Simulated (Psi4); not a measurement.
**CdH2OS (SMILES [OH][Cd][SH]) at PBE/def2-SVP (core potential)**

What is the vertical singlet–triplet gap of CdH2OS at PBE/def2-SVP (core potential)? 

The results are computed with Psi4 1.11.

## (1) Starting point

CdH2OS has 5 atoms, charge 0, and is taken as a singlet. As SMILES, `[OH][Cd][SH]`. Geometry: a GFN2-xTB relaxation, a rough one for these elements and not checked as a minimum.

Bond lengths: O1–Cd2 1.951 Å, Cd2–S3 2.357 Å, O1–H4 0.961 Å, S3–H5 1.332 Å. Angles: O1–Cd2–S3 112.3°, Cd2–O1–H4 118.5°, Cd2–S3–H5 85.8°.

## (2) The energy at PBE/def2-SVP (core potential)

File job.inp:

```
memory 1600 mb

molecule system {
  O
  Cd 1 R2
  S 2 R3 1 A3
  H 1 R4 2 A4 3 D4
  H 3 R5 2 A5 1 D5

  R2 = 1.950952
  R3 = 2.357486
  A3 = 112.30282
  R4 = 0.960504
  A4 = 118.51243
  D4 = -178.11601
  R5 = 1.331543
  A5 = 85.81078
  D5 = -0.02399
  units angstrom
  symmetry c1
}

set basis def2-SVP
set puream true
set e_convergence 1e-09
set d_convergence 1e-08
set scf_type pk
set dft_radial_points 99
set dft_spherical_points 590

energy("pbe")
print_variables()
```

Started as:

```
$ psi4 job.inp job.out -n 1
```

job.out:

```text
Psi4 1.11 release

   => Loading Basis Set <=

    Name: DEF2-SVP
    Role: ORBITAL
    Keyword: BASIS

    !!!  WARNING: ECP capability is in beta. Please check occupations closely.  !!!

         ---------------------------------------------------------
                                   SCF
                              RKS Reference
                        1 Threads,   1525 MiB Core
         ---------------------------------------------------------

  ==> Geometry <==

    Molecular point group: c1
    Full point group: C1

    Geometry (in Angstrom), charge = 0, multiplicity = 1:

[... 142 lines left out ...]
   @RKS iter SAD:  -641.01984446397933   -6.41020e+02   0.00000e+00
[... 4 lines left out ...]
   @RKS iter   5:  -641.90214225718773   -9.31308e-02   1.15676e-03 ADIIS/DIIS
[... 4 lines left out ...]
   @RKS iter  10:  -641.90502648366794   -1.29629e-07   1.73581e-06 DIIS
[... 4 lines left out ...]
  Energy and wave function converged.
[... 37 lines left out ...]
    Two-Electron Energy =                 515.8385505625144560
[... 18 lines left out ...]
 Dipole X            :         -0.0202506            0.0368489            0.0165983
[... 26 lines left out ...]
  "SCF TOTAL ENERGY"            =>    -641.905026492958
[... 5 lines left out ...]
  Array Variable Map:
  ----------------------------------------------------------------------------
  "CURRENT DIPOLE"              =>       0.016598262561 ... 0.031142579001 1 by 3
  "SCF DIPOLE"                  =>       0.016598262561 ... 0.031142579001 1 by 3
  "SCF TOTAL ENERGIES"          =>    -641.019844463979 ... -641.905026492958 1 by 15

    Psi4 run time: 0:00:08.63
```

It took 10 s on 1 thread of Intel Xeon 6975P-C (Granite Rapids), shared host; peak memory 0.72 GiB.

## (3) The triplet at the same level

File input.json:

```json
{
  "schema_name": "qcschema_input",
  "schema_version": 1,
  "molecule": {
    "schema_name": "qcschema_molecule",
    "schema_version": 2,
    "symbols": ["O", "Cd", "S", "H", "H"],
    "geometry": [-0.1663148, -2.46153835, 1.06087335, -2.0078718, 0.41288626, -0.33145796, 0.70494343, 3.73239807, -1.54328263, -1.1053953, -3.93182087, 1.56182085, 2.57463846, 2.24807489, -0.7479536],
    "molecular_charge": 0,
    "molecular_multiplicity": 3,
    "fix_symmetry": "c1"
  },
  "driver": "energy",
  "model": {
    "method": "pbe",
    "basis": "def2-SVP"
  },
  "keywords": {
    "reference": "uks",
    "puream": true,
    "e_convergence": 1e-09,
    "d_convergence": 1e-08,
    "scf_type": "pk",
    "dft_radial_points": 99,
    "dft_spherical_points": 590,
    "maxiter": 200,
    "scf_properties": ["QUADRUPOLE", "MULLIKEN_CHARGES", "WIBERG_LOWDIN_INDICES"]
  }
}
```

Started as:

```
$ psi4 --qcschema input.json -n 1 --memory 1600MB
```

stdout:

```text
Psi4 1.11 release

   => Loading Basis Set <=

    Name: DEF2-SVP
    Role: ORBITAL
    Keyword: BASIS

    !!!  WARNING: ECP capability is in beta. Please check occupations closely.  !!!

         ---------------------------------------------------------
                                   SCF
                              UKS Reference
                        1 Threads,   1525 MiB Core
         ---------------------------------------------------------

  ==> Geometry <==

    Molecular point group: c1
    Full point group: C1

    Geometry (in Bohr), charge = 0, multiplicity = 3:

[... 144 lines left out ...]
   @UKS iter   2:  -635.29699313674439    6.15373e+00   3.53362e-02 ADIIS/DIIS
[... 5 lines left out ...]
   @UKS iter   8:  -641.78758506176371   -2.70252e-02   2.82774e-03 ADIIS/DIIS
[... 5 lines left out ...]
   @UKS iter  14:  -641.81819069589130    4.43817e-07   1.28529e-05 DIIS
[... 5 lines left out ...]
   @UKS iter  20:  -641.81819134257478   -2.38742e-12   6.20034e-09 DIIS
[... 13 lines left out ...]
   @S   Observed:                1.000000000E+00
[... 54 lines left out ...]
    DFT Exchange-Correlation Energy =     -50.1681115038058891
[... 28 lines left out ...]
 Dipole Z            :          2.6977665           -2.5674511            0.1303154
[... 44 lines left out ...]
  Beta Contribution:
  Irrep: 1 Size: 5 x 5

                 1                   2                   3                   4                   5

    1     0.00000000000000     0.58060879147578     0.36612350198105     0.55689886264368     0.00625870269814
    2     0.58060879147578     0.00000000000000     0.57358598796543     0.02811592532624     0.03315879613016
    3     0.36612350198105     0.57358598796543     0.00000000000000     0.01340193026570     0.52002208649260
    4     0.55689886264368     0.02811592532624     0.01340193026570     0.00000000000000     0.00031904100328
    5     0.00625870269814     0.03315879613016     0.52002208649260     0.00031904100328     0.00000000000000

  Atomic Valences:

 #  #
 Irrep: 1
      1:    2.566543123165820
      2:    2.264831598080743
      3:    2.529212137439702
      4:    1.241168681290536
      5:    1.146559374997824

	total time  =         15 seconds =       0.25 minutes

    Psi4 run time: 0:00:15.05
```

The result, in JSON:

```text
{
 "driver": "energy",
 "model": {
  "method": "pbe",
  "basis": "def2-SVP"
 },
 "success": true,
 "return_result": -641.8181913425748,
 "properties": {
  "calcinfo_nbasis": 73,
  "calcinfo_nmo": 73,
  "calcinfo_nalpha": 24,
  "calcinfo_nbeta": 22,
  "calcinfo_natom": 5,
  "nuclear_repulsion_energy": 156.48460003546904,
  "return_energy": -641.8181913425748,
  "scf_one_electron_energy": -1263.2340735753291,
  "scf_two_electron_energy": 515.0993937010911,
  "scf_xc_energy": -50.16811150380589,
  "scf_dipole_moment": [0.452352092913344, -0.2425321571612873, 0.13031538613133087],
  "scf_total_energy": -641.8181913425748,
  "scf_iterations": 20
 }
}
```

It took 17 s on 1 thread of Intel Xeon 6975P-C (Granite Rapids), shared host; peak memory 0.72 GiB.

## (4) What came out

At PBE/def2-SVP (core potential):

```
                                        quantity          value
                           singlet: total energy  -641.90503 Eh
                          singlet: dipole moment         3.63 D
                            singlet: HOMO energy       -5.51 eV
                            singlet: LUMO energy       -3.59 eV
                          singlet: HOMO–LUMO gap        1.91 eV
                           triplet: total energy  -641.81819 Eh
                          triplet: dipole moment         1.35 D
     triplet: HOMO energy (highest over α and β)       -3.54 eV
                                   triplet: ⟨S²⟩          2.004
vertical energy of the triplet above the singlet       2.363 eV
```

In words: At this shape the triplet lies 2.36 eV (54 kcal/mol) above the singlet.
